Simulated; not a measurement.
# Ba2B: one candidate structure

Where does Ba2B go from the start given, anti-quartz type (P3_121, No. 152)?

Program: an electronic-structure code. Level of theory: DFT PBE, scalar-relativistic, plane waves, PAW. These are calculated values, not measurements.

### 1 The structure to begin with

It takes space group P3_121 (No. 152, trigonal). The conventional cell has a = 6.847 Å, b = 6.847 Å, c = 7.533 Å, α = 90.00°, β = 90.00°, γ = 120.00°. Ba (site symmetry 1) is surrounded by 2 B at 2.24 to 2.25 Å. B (site symmetry 2) is surrounded by 4 Ba at 2.24 to 2.25 Å.

Coordinates:

```xyz
9
Lattice="6.8474 0.0000 0.0000 -3.4237 5.9300 0.0000 0.0000 0.0000 7.5331" Properties=species:S:1:pos:R:3 pbc="T T T"
Ba    1.9104    1.6130    1.6045
Ba    4.4953    0.8480    4.1156
Ba    3.8653    3.4690    6.6266
Ba    0.4417    2.4609    5.9285
Ba   -1.5133    4.3170    3.4175
Ba    1.0716    5.0820    0.9065
B     3.1840    0.0000    2.5110
B    -1.5920    2.7574    5.0220
B     1.8317    3.1725    0.0000
```

This is candidate A: anti-quartz type (P3_121, No. 152).

### 2 A first look at the start (candidate A)

Contents of input.yaml:

```yaml
crystal:
  lattice:
    - [6.8473504902, 0.0, 0.0]
    - [-3.4236752451, 5.9299794731, 0.0]
    - [0.0, 0.0, 7.5330630086]
  atoms:
    - { symbol: Ba, position: [0.415, 0.272, 0.213] }
    - { symbol: Ba, position: [0.728, 0.143, 0.5463333333] }
    - { symbol: Ba, position: [0.857, 0.585, 0.8796666667] }
    - { symbol: Ba, position: [0.272, 0.415, 0.787] }
    - { symbol: Ba, position: [0.143, 0.728, 0.4536666667] }
    - { symbol: Ba, position: [0.585, 0.857, 0.1203333333] }
    - { symbol: B, position: [0.465, 0.0, 0.3333333333] }
    - { symbol: B, position: [0.0, 0.465, 0.6666666667] }
    - { symbol: B, position: [0.535, 0.535, 0.0] }
basis:
  ecutwfc: 420
kpoints:
  mp_grid: { grid: [3, 3, 4] }
hamiltonian:
  xc: pbe
scf:
  occupations: { method: gaussian, width: 0.1 }
  lower_state_search: "off"
output:
  forces: true
  stress: true
  eigenvalues: true
```

The run is started by

```bash
$ dft run input.yaml --threads 1 --pin off --max-ram 2560MiB --backend cpu --events-out ev --progress --plain --runs-dir out
```

The log of the run (excerpt; [...] marks lines left out):

```text
[...]
SCF converged after 7 iterations
Free energy (F): -36146.680349 eV
[...]
E sigma→0 (E₀):  -36146.659987 eV
Entropy (-TS):   -0.040725 eV (-4.525 meV/atom)
Fermi energy:    7.975619 eV
[...]
--- Forces (eV/Å), atoms counted from 1 ---
  atom   1  Ba    -2.26210786    -0.60201991     1.48144493
  atom   2  Ba     1.65241846    -1.65803292     1.48144493
  atom   3  Ba     0.60968940     2.26005282     1.48144493
  atom   4  Ba     0.60968940    -2.26005282    -1.48144493
  atom   5  Ba    -2.26210786     0.60201991    -1.48144493
  atom   6  Ba     1.65241846     1.65803292    -1.48144493
  atom   7  B     -0.78233645     0.00000000    -0.00000000
  atom   8  B      0.39116822    -0.67752324    -0.00000000
[...]
--- Stress (GPa, compression-positive) ---
       17.896247      -0.000000       0.000000
       -0.000000      17.896247      -0.000000
        0.000000      -0.000000      18.915755
  P = ⅓ Tr σ = 18.2361 GPa (182.361 kbar)
--- Band table (eV; the first three rows and the last of 10) ---
[...]
```

It took 6.6 s on 1 thread of Intel Xeon 6975P-C (Granite Rapids), shared host; peak memory 0.49 GiB.

Read-out: pressure 18.2 GPa, largest force 2.77 eV/Å, gap on this mesh none (metal). Stress or forces are large, so a loose relaxation on a coarse mesh comes first.

[end of part 1 of 4]
